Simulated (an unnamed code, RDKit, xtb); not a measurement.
**C4H6AlFO2: which of the isomers drawn lies lowest?**

Which of a sample of isomers of C4H6AlFO2 is the most stable in the gas at 298.15 K, and what are its properties? The sample is small against all isomers, and the most stable one of this formula need not be in it.

The funnel: GFN2-xTB relaxations, single points with a density functional, relaxations at B3LYP/def2-SVP, harmonic vibrations (at GFN2-xTB), and a last energy at a higher level. All values are calculated.

1 further run of the same task is left out (set aside as unsound or not needed).

### 1 Candidates

Isomers were taken from a list of plausible structures; this is a sample, not all of them. That gives 4 candidates.

```csv
label,SMILES,spin
c023,[CH3][Al@@H-]1[O]C(F)=CC=[O+]1,singlet
c227,FCC1=CC=[O+][AlH2-][O]1,singlet
c381,CC1=[O+][AlH2-][O]C(F)=C1,singlet
c536,[F][Al@@H-]1[O]C=CCC=[O+]1,singlet
```

Candidates are built by distance geometry, with a force field where one applies, in up to four conformers (letters a to d).

### 2 Cheap relaxation of all starts

All 4 starts are relaxed the same way. One of them, c023a (taken from a list of plausible isomers, embedded by distance geometry and UFF), in full:

start.xyz reads:

```xyz
14
c023a
C      0.881179     1.953714    -0.085336
C     -1.741785    -1.048051    -1.173516
C     -1.322770    -1.958578    -0.241823
C      0.085269    -2.040824     0.374135
Al     0.784076     0.228957    -1.047851
F     -2.988592    -1.186986    -1.633752
O     -0.913764    -0.070832    -1.658532
O      1.020958    -1.203684     0.050788
H      0.682436     2.763171    -0.731241
H      0.122584     1.892314     0.750889
H      1.895895     2.050355     0.433395
H      1.879813     0.159086    -2.278840
H     -1.979751    -2.681821     0.108234
H      0.252125    -2.792228     1.009194
```

Run with:

```
$ xtb start.xyz --gfn 2 --opt
```

What it wrote (excerpt; [...] marks lines left out):

```text
* xtb version 6.7.1
[...]
          :  # basis functions                  44          :
[...]
          :  # electrons                        44          :
[...]
          :  Hamiltonian                  GFN2-xTB          :
[...]
          :  net charge                          0          :
          :  unpaired electrons                  0          :
[...]
   *** convergence criteria satisfied after 23 iterations ***
[...]
   *** GEOMETRY OPTIMIZATION CONVERGED AFTER 44 ITERATIONS ***
[...]
   *** convergence criteria satisfied after 3 iterations ***
[...]
         ::                     SUMMARY                     ::
         :::::::::::::::::::::::::::::::::::::::::::::::::::::
         :: total energy             -25.631330690302 Eh    ::
         :: gradient norm              0.000538459673 Eh/a0 ::
         :: HOMO-LUMO gap              1.130515447878 eV    ::
         ::.................................................::
         :: SCC energy               -25.871219408176 Eh    ::
         :: -> isotropic ES            0.077736930604 Eh    ::
         :: -> anisotropic ES          0.004678861474 Eh    ::
         :: -> anisotropic XC         -0.003530245588 Eh    ::
         :: -> dispersion             -0.009262344488 Eh    ::
         :: repulsion energy           0.239888717874 Eh    ::
         :: add. restraining           0.000000000000 Eh    ::
         :: total charge               0.000000000000 e     ::
         :::::::::::::::::::::::::::::::::::::::::::::::::::::
[...]
        22        2.0000           -0.3673376              -9.9958 (HOMO)
        23                         -0.3257919              -8.8652 (LUMO)
[...]
     #   Z          covCN         q      C6AA      α(0)
     1   6          3.609    -0.226    25.646     7.315
     2   6          2.722     0.378    20.597     7.430
     3   6          2.893    -0.132    31.374     9.184
     4   6          2.848     0.185    24.036     8.035
     5  13          3.318     0.373    93.276    19.680
     6   9          0.787    -0.185    11.081     3.932
     7   8          1.581    -0.276    18.635     5.825
     8   8          1.586    -0.271    18.547     5.812
     9   1          0.924     0.033     2.546     2.495
    10   1          0.924     0.058     2.222     2.331
    11   1          0.924     0.054     2.276     2.359
    12   1          0.883    -0.152     7.826     4.379
    13   1          0.926     0.092     1.859     2.132
    14   1          0.924     0.070     2.090     2.261
[...]
     #   Z sym  total        # sym  WBO       # sym  WBO       # sym  WBO
 ---------------------------------------------------------------------------
     1   6      3.912 --     5      1.020     9      0.941    11      0.922
                            10      0.921
     2   6      3.886 --     7      1.468     3      1.313     6      0.978
     3   6      3.958 --     4      1.428     2      1.313    13      0.962
                             8      0.101
     4   6      3.932 --     3      1.428     8      1.407    14      0.941
     5  13      3.581 --     1      1.020    12      0.881     8      0.759
                             7      0.632
     6   9      1.163 --     2      0.978
     7   8      2.400 --     2      1.468     5      0.632
     8   8      2.423 --     4      1.407     5      0.759     3      0.101
     9   1      0.998 --     1      0.941
    10   1      0.997 --     1      0.921
[...]
molecular dipole:
                 x           y           z       tot (Debye)
 q only:       -0.055      -0.794       0.802
   full:       -0.120      -0.782       0.973       3.188
molecular quadrupole (traceless):
[...]
          | TOTAL ENERGY              -25.631330690302 Eh   |
          | GRADIENT NORM               0.000538459673 Eh/α |
          | HOMO-LUMO GAP               1.130515447878 eV   |
           -------------------------------------------------
[...]
```

### 3 What the search left

4 of the 4 relaxations converged. 4 distinct structures remain:

```csv
label,start,SMILES after,spin,energy (kcal/mol),note
c536a,drawn,[F][AlH]1[O][CH][CH]2[CH2][CH]2[O]1 ‡,singlet,0.0,bonds changed
c381a,drawn,CC1=[O+][AlH2-][O]C(F)=C1,singlet,31.1,
c227a,drawn,FCC1=CC=[O+][AlH2-][O]1,singlet,46.8,
c023a,drawn,[CH3][Al@@H-]1[O]C(F)=CC=[O+]1,singlet,54.4,
```

‡ marks the bonded skeleton alone, with all bonds drawn single: no Lewis structure was assigned that passes a check against the bond lengths.

### 4 Screening with a density functional

A choice of the minima (the low ones first, few conformers of a pattern, up to a cap) and the lowest that fell apart get a single point at r2SCAN-D4/def2-SVP on the tight-binding geometry, and one at HF/STO-3G for comparison. The lowest singlets are also tried as triplets at the same geometry (label ending in t). The first, c536a:

input.yaml reads:

```yaml
crystal:
  periodic: [false, false, false]
  atoms:
    - {symbol: C, position_ang: [-0.700279, 1.095537, -0.481014]}
    - {symbol: C, position_ang: [-0.292621, 0.352078, -1.587913]}
    - {symbol: C, position_ang: [-0.433139, -1.150905, -1.706567]}
    - {symbol: C, position_ang: [0.841408, -0.805496, -1.062825]}
    - {symbol: Al, position_ang: [-0.023597, -0.647386, 1.611533]}
    - {symbol: F, position_ang: [-1.052878, -1.885245, 2.014315]}
    - {symbol: O, position_ang: [-0.919734, 0.606634, 0.653357]}
    - {symbol: O, position_ang: [1.017087, -0.949584, 0.210399]}
    - {symbol: H, position_ang: [0.767606, 0.097228, 2.652197]}
    - {symbol: H, position_ang: [-0.696120, 2.188911, -0.572377]}
    - {symbol: H, position_ang: [-0.032744, 0.894087, -2.484477]}
    - {symbol: H, position_ang: [-1.159201, -1.601642, -1.038980]}
    - {symbol: H, position_ang: [-0.438371, -1.530597, -2.717519]}
    - {symbol: H, position_ang: [1.740184, -0.681453, -1.669118]}
basis:
  gaussian: {orbitals: def2-SVP}
hamiltonian: {xc: {name: r2SCAN}, dispersion: d4}
scf: {lower_state_search: off}
```

Run with:

```
$ dft run input.yaml --threads 4 --pin off --max-ram 7830MiB --events-out events.jsonl --progress --plain --runs-dir runs
```

What it wrote (excerpt; [...] marks lines left out):

```text
Warning: RAYON_NUM_THREADS=4 ignored (pool sized by the plan → 4); use --threads N
Functional definition: r2SCAN
  name "r2SCAN"
[...]
1607 factors; their error is unknown
[...]
mean field -17640.01163428 eV, -648.2584707303 hartree, gradient 6.4e-6 eV, S^2 0.000000; 0 other end points of the search recorded, 0 dependent functions left out
reference -17640.01164789 eV, -648.2584712307 hartree; 34, 34 occupied and 112, 112 virtual orbitals, 1607 factors
Total energy: -17640.10557902 eV, -648.2619231360 hartree
Checks for a lower state left out: stability, starts, cluster_reference, orbital_swaps, neighbouring_geometries, increment
```

Wall time 2 s (4 threads of Arm Neoverse V1, shared host); peak memory 0.2 GiB.

Relative energies in kcal/mol, each column from its lowest structure that stays in one piece:

```csv
label,SMILES,spin,GFN2-xTB,HF/STO-3G,r2SCAN-D4/def2-SVP
c536a,[F][AlH]1[O][CH][CH]2[CH2][CH]2[O]1 ‡,singlet,0.0,26.8,0.0
c023a,[CH3][Al@@H-]1[O]C(F)=CC=[O+]1,singlet,54.4,0.0,14.9
c381a,CC1=[O+][AlH2-][O]C(F)=C1,singlet,31.1,4.2,16.8
c227a,FCC1=CC=[O+][AlH2-][O]1,singlet,46.8,24.9,36.0
c536at,[F][AlH]1[O][CH][CH]2[CH2][CH]2[O]1 ‡,triplet,–,–,77.9
c023at,[CH3][Al@@H-]1[O]C(F)=CC=[O+]1,triplet,–,–,89.3
c381at,CC1=[O+][AlH2-][O]C(F)=C1,triplet,–,–,93.2
```

‡ marks the bonded skeleton alone, with all bonds drawn single: no Lewis structure was assigned that passes a check against the bond lengths.

### 5 Relaxing the best candidates

3 candidates are relaxed at B3LYP/def2-SVP (chosen among the lowest in one piece). The first, c536a:

input.yaml: that of step 4 with these lines changed.

```diff
@@ -1 +1,3 @@
+basis:
+  gaussian: {orbitals: def2-SVP}
 crystal:
@@ -17,5 +19,5 @@
     - {symbol: H, position_ang: [1.740184, -0.681453, -1.669118]}
-basis:
-  gaussian: {orbitals: def2-SVP}
-hamiltonian: {xc: {name: r2SCAN}, dispersion: d4}
+magnetization: {spin_polarized: false, initial_magnetization: 0}
+hamiltonian: {xc: {name: B3LYP}}
 scf: {lower_state_search: off}
+relax: {f_tol: 0.006}
```

Run with:

```
$ dft run input.yaml --threads 4 --pin off --max-ram 7830MiB --events-out events.jsonl --progress --plain --runs-dir runs
```

What it wrote (excerpt; [...] marks lines left out):

```text
Warning: RAYON_NUM_THREADS=4 ignored (pool sized by the plan → 4); use --threads N
[...]
Functional definition: B3LYP
  name "B3LYP"
[...]
1581 factors; integrals over basis functions are off by at most 4.3e-4 eV
[...]
mean field -17646.79318366 eV, -648.5076880735 hartree, gradient 7.4e-6 eV, S^2 0.000000; 0 other end points of the search recorded, 0 dependent functions left out
[...]
reference -17646.79346872 eV, -648.5076985491 hartree; 34, 34 occupied and 112, 112 virtual orbitals, 1581 factors
relax step   1: F+E_penalty+E_count = -17646.79318366 eV  Δ(F+E_penalty+E_count) = +0.000e0 eV  max|allowed force component| = 1.029e0 eV/Å  Δτ_max = 0.0000 Å  (17 SCF iters, accepted)
[...]
relax step   5: F+E_penalty+E_count = -17647.12338988 eV  Δ(F+E_penalty+E_count) = -5.292e-2 eV  max|allowed force component| = 6.285e-1 eV/Å  Δτ_max = 0.1041 Å  (21 SCF iters, accepted)
[...]
Atom 5 at    -1.120090    -1.856054     1.505079 Å, force     0.001545     0.001801    -0.000302 eV/Å
Atom 6 at    -0.678847     0.847317     0.691121 Å, force    -0.001622    -0.001911    -0.000499 eV/Å
Atom 7 at     1.260192    -0.955000     0.245706 Å, force     0.001760     0.001191    -0.002231 eV/Å
Atom 8 at     0.667400    -0.245319     2.946994 Å, force     0.001030     0.000442     0.000628 eV/Å
Atom 9 at    -0.845689     2.305580    -0.714511 Å, force     0.000420     0.000787    -0.000187 eV/Å
Atom 10 at    -0.496036     0.891474    -2.639962 Å, force     0.000548     0.000964     0.001646 eV/Å
Atom 11 at    -1.060532    -1.571411    -0.856722 Å, force    -0.000289     0.000234    -0.000256 eV/Å
Atom 12 at    -0.371056    -1.558449    -2.531446 Å, force    -0.001382    -0.000277     0.000169 eV/Å
Atom 13 at     1.864497    -0.875700    -1.674707 Å, force     0.000565     0.001232     0.000841 eV/Å
Dipole moment:     0.292752     0.130440    -1.010997 e Å
Checks for a lower state left out: stability, starts, cluster_reference, orbital_swaps, neighbouring_geometries, increment
```

It took 43 s on 4 threads of Arm Neoverse V1, shared host; peak memory 0.39 GiB.

Energy change by step (eV): 0.0000, -0.1686, -0.2293, -0.2773, -0.3302, -0.3915, -0.3871, -0.4357, -0.4677, -0.4732, -0.4783, -0.4801, -0.4804, -0.4806, -0.4806, -0.4807.

After the run. Bond lengths: C1–C2 1.369 Å, C2–C3 1.520 Å, C3–C4 1.480 Å, Al5–F6 1.684 Å, C1–O7 1.303 Å, Al5–O7 1.797 Å, C4–O8 1.253 Å, Al5–O8 1.901 Å, Al5–H9 1.566 Å, C1–H10 1.102 Å, C2–H11 1.091 Å, C3–H12 1.101 Å, C3–H13 1.097 Å, C4–H14 1.106 Å. Some angles: C1–C2–C3 122.4°, C2–C1–O7 126.6°, C2–C3–C4 94.7°, C3–C4–O8 123.8°, F6–Al5–O7 110.3°, F6–Al5–O8 104.6°, O7–Al5–O8 93.1°, C1–O7–Al5 135.2°, C4–O8–Al5 124.2°, C1–C2–H11 118.6°.

[end of part 1 of 2]
